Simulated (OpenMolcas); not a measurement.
# A workflow on [SiF3]− (SMILES F[Si-](F)F)

Wanted: a single-point energy (UHF/STO-3G), then the energy (CASSCF(2,2)/STO-3G), then a single-point energy (CASPT2(2,2)/STO-3G), then a single-point energy (SC-NEVPT2(2,2)/STO-3G), then the energy (MRCI(2,2)/STO-3G) of [SiF3]−. 

Program for the calculation: OpenMolcas 26.06.

4 further runs of the same task are left out: 4 that didn't finish.

## 1. The molecule

The species is [SiF3]− (4 atoms), meant as a singlet with charge -1. As SMILES, `F[Si-](F)F`. The Si1–F4 distance was set to 3.394 Å, away from the relaxed value. At this shape a bond of the SMILES string is far longer than usual.

Bond lengths: Si1–F2 1.693 Å, Si1–F3 1.696 Å. Angles: F2–Si1–F3 93.7°.

## 2. A single-point energy at UHF/STO-3G (run 1)

The input, step1.inp:

```
&GATEWAY
  BASLIB = $CurrDir
  BASISSET
  Si.STO-3G....
  Si1 0.727602 1.236620 1.595415 angstrom
  End of Basis
  BASISSET
  F.STO-3G....
  F2 2.160382 1.199890 0.693415 angstrom
  F3 0.044762 2.481100 0.667555 angstrom
  F4 -0.736530 -1.225060 -0.225300 angstrom
  End of Basis

&SEWARD

&SCF
  UHF
  CHARGE = -1
  SCRAMBLE = 0.25
  PRORBITALS = 1 1
```

The basis set STO-3G is read from a file made from the Basis Set Exchange's data (not shown).

On the command line:

```console
$ export MOLCAS_MEM=1860
$ pymolcas step1.inp > step1.log
```

The program printed:

```text
--- Start Module: gateway ---
[...]
--- Stop Module: gateway /rc=_RC_ALL_IS_WELL_ ---
--- Start Module: seward ---
[...]
      Basis functions           24
--- Stop Module: seward /rc=_RC_ALL_IS_WELL_ ---
--- Start Module: scf ---
[...]
       Convergence after  29 Iterations
[...]
::    Total SCF energy                               -579.4464528403
[...]
      Total spin, S                                     0.6145742160
[...]
      Total electronic charge=   42.000000
      Total            charge=   -1.000000
[...]
      Dipole Moment (debye):
      Origin of the operator (angstrom)=    0.5679    0.9563    0.7792
                   X= -1.5708E+00               Y= -2.6484E+00               Z= -1.6416E+00           Total=  3.4895E+00
      Center of Charge (angstrom)
[...]
--- Stop Module: scf /rc=_RC_ALL_IS_WELL_ ---
[...]
```

Wall time 1.8 s (1 thread of Arm Neoverse V2, shared host); peak memory 0.37 GiB.

## 3. The energy at CASSCF(2,2)/STO-3G (run 2)

The input, step2.inp:

```
>>> EXPORT MOLCAS_PRINT=2

&GATEWAY
  BasLib=$CurrDir
  BasisSet
  Si.STO-3G....
  Si1 0.727602 1.236620 1.595415 angstrom
  End of Basis
  BasisSet
  F.STO-3G....
  F2 2.160382 1.199890 0.693415 angstrom
  F3 0.044762 2.481100 0.667555 angstrom
  F4 -0.736530 -1.225060 -0.225300 angstrom
  End of Basis

&SEWARD

&RASSCF
  FileOrb=$CurrDir/step1.UnaOrb
  Spin=1
  Nactel=2 0 0
  Inactive=20
  Ras2=2
  OrbListing=Nothing
  OrbAppear=Compact
```

The basis set STO-3G is read from a file made from the Basis Set Exchange's data (not shown).

On the command line:

```console
$ export MOLCAS_MEM=1860
$ pymolcas step2.inp > step2.log
```

The program printed:

```text
--- Start Module: gateway ---
[...]
--- Stop Module: gateway /rc=_RC_ALL_IS_WELL_ ---
--- Start Module: seward ---
[...]
      Basis functions           24
--- Stop Module: seward /rc=_RC_ALL_IS_WELL_ ---
--- Start Module: rasscf ---
[...]
      Number of active orbitals                  2
[...]
      Spin quantum number                      0.0
[...]
      Active orbitals                            2
[...]
      Number of CSFs                             3
[...]
      Number of root(s) required                 1
[...]
      Convergence after  7 iterations
[...]
      printout of CI-coefficients larger than  0.05 for root  1
      energy=    -579.446880
      conf/sym  11     Coeff  Weight
             1  20  -0.77834 0.60581
             3  02   0.62784 0.39419
      Natural orbitals and occupation numbers for root  1
      sym 1:   1.211622   0.788378
      ************************************************************************************************************************
      *                                                    Final results                                                     *
[...]
::    RASSCF root number  1 Total energy:   -579.44687976
[...]
      Total electronic charge=   42.000000
      Total            charge=   -1.000000
[...]
      Dipole Moment (debye):
      Origin of the operator (angstrom)=    0.5679    0.9563    0.7792
                   X= -1.5101E+00               Y= -2.5466E+00               Z= -1.5736E+00           Total=  3.3529E+00
      Center of Charge (angstrom)
[...]
--- Stop Module: rasscf /rc=_RC_ALL_IS_WELL_ ---
[...]
```

It took 1.4 s on 1 thread of Arm Neoverse V2, shared host; peak memory 0.37 GiB.

## 4. The energy at CASPT2(2,2)/STO-3G (run 3)

The input, step3.input:

```
&gateway
 baslib
 $CurrDir
 basisset
 Si.STO-3G....
 Si1 0.727602 1.236620 1.595415 angstrom
 End of Basis
 basisset
 F.STO-3G....
 F2 2.160382 1.199890 0.693415 angstrom
 F3 0.044762 2.481100 0.667555 angstrom
 F4 -0.736530 -1.225060 -0.225300 angstrom
 End of Basis

&seward

&rasscf
 fileorb
 $CurrDir/step2.RasOrb
 spin
 1
 nactel
 2 0 0
 inactive
 20
 ras2
 2
 orblisting
 Nothing
 orbappear
 Compact

&caspt2
 imaginary
 0.1
 frozen
 8
```

The basis set STO-3G is read from a file made from the Basis Set Exchange's data (not shown).

On the command line:

```console
$ export MOLCAS_MEM=1860
$ pymolcas step3.input > step3.log
```

The program printed:

```text
--- Start Module: gateway ---
[...]
--- Stop Module: gateway /rc=_RC_ALL_IS_WELL_ ---
[...]
      Basis functions           24
[...]
--- Start Module: rasscf ---
[...]
      Number of active orbitals                  2
[...]
      Spin quantum number                      0.0
[...]
      Active orbitals                            2
[...]
      Number of CSFs                             3
[...]
      Number of root(s) required                 1
[...]
      Convergence after  4 iterations
[...]
      printout of CI-coefficients larger than  0.05 for root  1
      energy=    -579.446880
      conf/sym  11     Coeff  Weight
             1  20  -0.77834 0.60581
             3  02   0.62785 0.39419
      Natural orbitals and occupation numbers for root  1
      sym 1:   1.211617   0.788383
      ************************************************************************************************************************
      *                                                    Final results                                                     *
[...]
::    RASSCF root number  1 Total energy:   -579.44687976
[...]
      Total electronic charge=   42.000000
      Total            charge=   -1.000000
[...]
      Dipole Moment (debye):
      Origin of the operator (angstrom)=    0.5679    0.9563    0.7792
                   X= -1.5101E+00               Y= -2.5466E+00               Z= -1.5737E+00           Total=  3.3529E+00
      Center of Charge (angstrom)
[...]
--- Stop Module: rasscf /rc=_RC_ALL_IS_WELL_ ---
--- Start Module: caspt2 ---
[...]
 ###    WARNING: User changed nr of frozen orbitals.                         ###
 ###############################################################################
[...]
      E2 (Variational):          -0.0436259319
      Total energy:            -579.4905056965
[...]
      Reference weight:           0.97649
[...]
::    CASPT2 Root  1     Total energy:   -579.49050570
[...]
--- Stop Module: caspt2 /rc=_RC_ALL_IS_WELL_ ---
[...]
```

Run time: 1.4 s. Hardware: 1 thread of Arm Neoverse V2, shared host; peak memory 0.37 GiB.

## 5. The energy at SC-NEVPT2(2,2)/STO-3G (run 4)

The input, step4.input:

```
>>> EXPORT MOLCAS_PRINT=2

&GATEWAY
 BASLIB=$CurrDir
 BASISSET
 Si.STO-3G....
 Si1 0.727602 1.236620 1.595415 angstrom
 End of Basis
 BASISSET
 F.STO-3G....
 F2 2.160382 1.199890 0.693415 angstrom
 F3 0.044762 2.481100 0.667555 angstrom
 F4 -0.736530 -1.225060 -0.225300 angstrom
 End of Basis

&SEWARD

&RASSCF
 FILEORB=$CurrDir/step2.RasOrb
 SPIN=1
 NACTEL=2 0 0
 INACTIVE=20
 RAS2=2
 ORBLISTING=Nothing
 ORBAPPEAR=Compact

&CASPT2
 SC-NEVPT2
 FROZEN=8
```

The basis set STO-3G is read from a file made from the Basis Set Exchange's data (not shown).

On the command line:

```console
$ export MOLCAS_MEM=1860
$ pymolcas step4.input > step4.log
```

The program printed:

```text
--- Start Module: gateway ---
[...]
--- Stop Module: gateway /rc=_RC_ALL_IS_WELL_ ---
[...]
      Basis functions           24
[...]
--- Start Module: rasscf ---
[...]
      Number of active orbitals                  2
[...]
      Spin quantum number                      0.0
[...]
      Active orbitals                            2
[...]
      Number of CSFs                             3
[...]
      Number of root(s) required                 1
[...]
      Convergence after  4 iterations
[...]
      printout of CI-coefficients larger than  0.05 for root  1
      energy=    -579.446880
      conf/sym  11     Coeff  Weight
             1  20  -0.77834 0.60581
             3  02   0.62785 0.39419
      Natural orbitals and occupation numbers for root  1
      sym 1:   1.211617   0.788383
      ************************************************************************************************************************
      *                                                    Final results                                                     *
[...]
::    RASSCF root number  1 Total energy:   -579.44687976
[...]
      Total electronic charge=   42.000000
      Total            charge=   -1.000000
[...]
      Dipole Moment (debye):
      Origin of the operator (angstrom)=    0.5679    0.9563    0.7792
                   X= -1.5101E+00               Y= -2.5466E+00               Z= -1.5737E+00           Total=  3.3529E+00
      Center of Charge (angstrom)
[...]
--- Stop Module: rasscf /rc=_RC_ALL_IS_WELL_ ---
--- Start Module: caspt2 ---
[...]
 ###    WARNING: User changed nr of frozen orbitals.                         ###
 ###############################################################################
[...]
      E2 (Variational):          -0.0430352590
[...]
      E2 (Variational):          -0.0430270568
      Total energy:            -579.4899068214
[...]
      Reference weight:           0.97716
[...]
::    SC-NEVPT2 Root  1     Total energy:   -579.48990682
[...]
--- Stop Module: caspt2 /rc=_RC_ALL_IS_WELL_ ---
[...]
```

Run time: 1.4 s. Hardware: 1 thread of Arm Neoverse V2, shared host; peak memory 0.37 GiB.

## 6. A single-point energy at MRCI(2,2)/STO-3G (run 5)

The input, step5.inp:

```
>>> EXPORT MOLCAS_PRINT=2

&GATEWAY
 BASLIB=$CurrDir
 BASISSET
 Si.STO-3G....
 Si1 0.727602 1.236620 1.595415 angstrom
 End of Basis
 BASISSET
 F.STO-3G....
 F2 2.160382 1.199890 0.693415 angstrom
 F3 0.044762 2.481100 0.667555 angstrom
 F4 -0.736530 -1.225060 -0.225300 angstrom
 End of Basis

&SEWARD

&RASSCF
 FILEORB=$CurrDir/step2.RasOrb
 SPIN=1
 NACTEL=2 0 0
 INACTIVE=20
 RAS2=2
 ORBLISTING=Nothing
 ORBAPPEAR=Compact

&MOTRA
 LUMORB
 FROZEN=8

&GUGA
 ELECTRONS=26
 SPIN=1
 INACTIVE=12
 ACTIVE=2
 CIALL=1

&MRCI
 SDCI
```

The basis set STO-3G is read from a file made from the Basis Set Exchange's data (not shown).

On the command line:

```console
$ export MOLCAS_MEM=1860
$ pymolcas step5.inp > step5.log
```

The program printed:

```text
--- Start Module: gateway ---
[...]
--- Stop Module: gateway /rc=_RC_ALL_IS_WELL_ ---
[...]
      Basis functions           24
[...]
      Number of active orbitals                  2
[...]
      Spin quantum number                      0.0
[...]
      Active orbitals                            2
[...]
      Number of CSFs                             3
[...]
      Number of root(s) required                 1
[...]
      Convergence after  4 iterations
[...]
      printout of CI-coefficients larger than  0.05 for root  1
      energy=    -579.446880
      conf/sym  11     Coeff  Weight
             1  20  -0.77834 0.60581
             3  02   0.62785 0.39419
      Natural orbitals and occupation numbers for root  1
      sym 1:   1.211617   0.788383
      ************************************************************************************************************************
      *                                                    Final results                                                     *
[...]
::    RASSCF root number  1 Total energy:   -579.44687976
[...]
      Dipole Moment (debye):
      Origin of the operator (angstrom)=    0.5679    0.9563    0.7792
                   X= -1.5101E+00               Y= -2.5466E+00               Z= -1.5737E+00           Total=  3.3529E+00
      Center of Charge (angstrom)
[...]
      *** WARNING: Default frozen orbitals is overwritten by user input.
      *** Default values:   5
[...]
--- Start Module: guga ---
[...]
--- Stop Module: guga /rc=_RC_ALL_IS_WELL_ ---
--- Start Module: mrci ---
[...]
       (But an ACPF correction will be computed)
       USE THE DEFAULT ACPF G-VALUE GFAC=   7.6923076923076927E-002
[...]
                      CI ENERGY:  -579.50090227
[...]
                ACPF CORRECTION:    -0.00219120
[...]
      Total electronic charge=   42.000000
      Total            charge=   -1.000000
[...]
     ACPF CORRECTION:     -0.00219120
[...]
  CI State   1     Total energy:   -579.50090227     QDav:     -0.00238185     QACPF:     -0.00219120
[...]
--- Stop Module: mrci /rc=_RC_ALL_IS_WELL_ ---
[...]
```

Run time: 1.8 s. Hardware: 1 thread of Arm Neoverse V2, shared host; peak memory 0.37 GiB.

## 7. Outcome

| quantity | value |
| --- | --- |
| run 1, UHF/STO-3G: total energy | -579.44645 Eh |
| run 1, UHF/STO-3G: HOMO energy | 5.64 eV |
| run 1, UHF/STO-3G: LUMO energy | 14.08 eV |
| run 1, UHF/STO-3G: HOMO–LUMO gap (to an unbound level, set by the basis) | 8.43 eV |
| run 1, UHF/STO-3G: ⟨S²⟩ | 0.992 |
| run 2, CASSCF(2,2)/STO-3G: total energy | -579.44688 Eh |
| run 3, CASPT2(2,2)/STO-3G: total energy | -579.49051 Eh |
| run 4, SC-NEVPT2(2,2)/STO-3G: total energy | -579.48991 Eh |
| run 5, MRCI(2,2)/STO-3G: total energy | -579.50090 Eh |

**Reading.** ⟨S²⟩ (run 1, UHF/STO-3G) is 0.99 where a pure singlet has 0.00: the reference is spin-contaminated. Mulliken charges (run 1, UHF/STO-3G) run from -0.47 on F3 to -0.01 on F4; they depend strongly on the basis. The HOMO (run 1, UHF/STO-3G) lies at positive energy, 5.64 eV: the electron is unbound at this level or held by a compact basis; values depend on the basis. Mulliken charges (run 3, CASPT2(2,2)/STO-3G) of the CASSCF density run from -0.47 on F3 to -0.02 on F4; they depend strongly on the basis. Mulliken charges (run 4, SC-NEVPT2(2,2)/STO-3G) of the CASSCF density run from -0.47 on F3 to -0.02 on F4; they depend strongly on the basis. Mulliken charges (run 5, MRCI(2,2)/STO-3G) of the CASSCF density run from -0.47 on F3 to -0.02 on F4; they depend strongly on the basis.
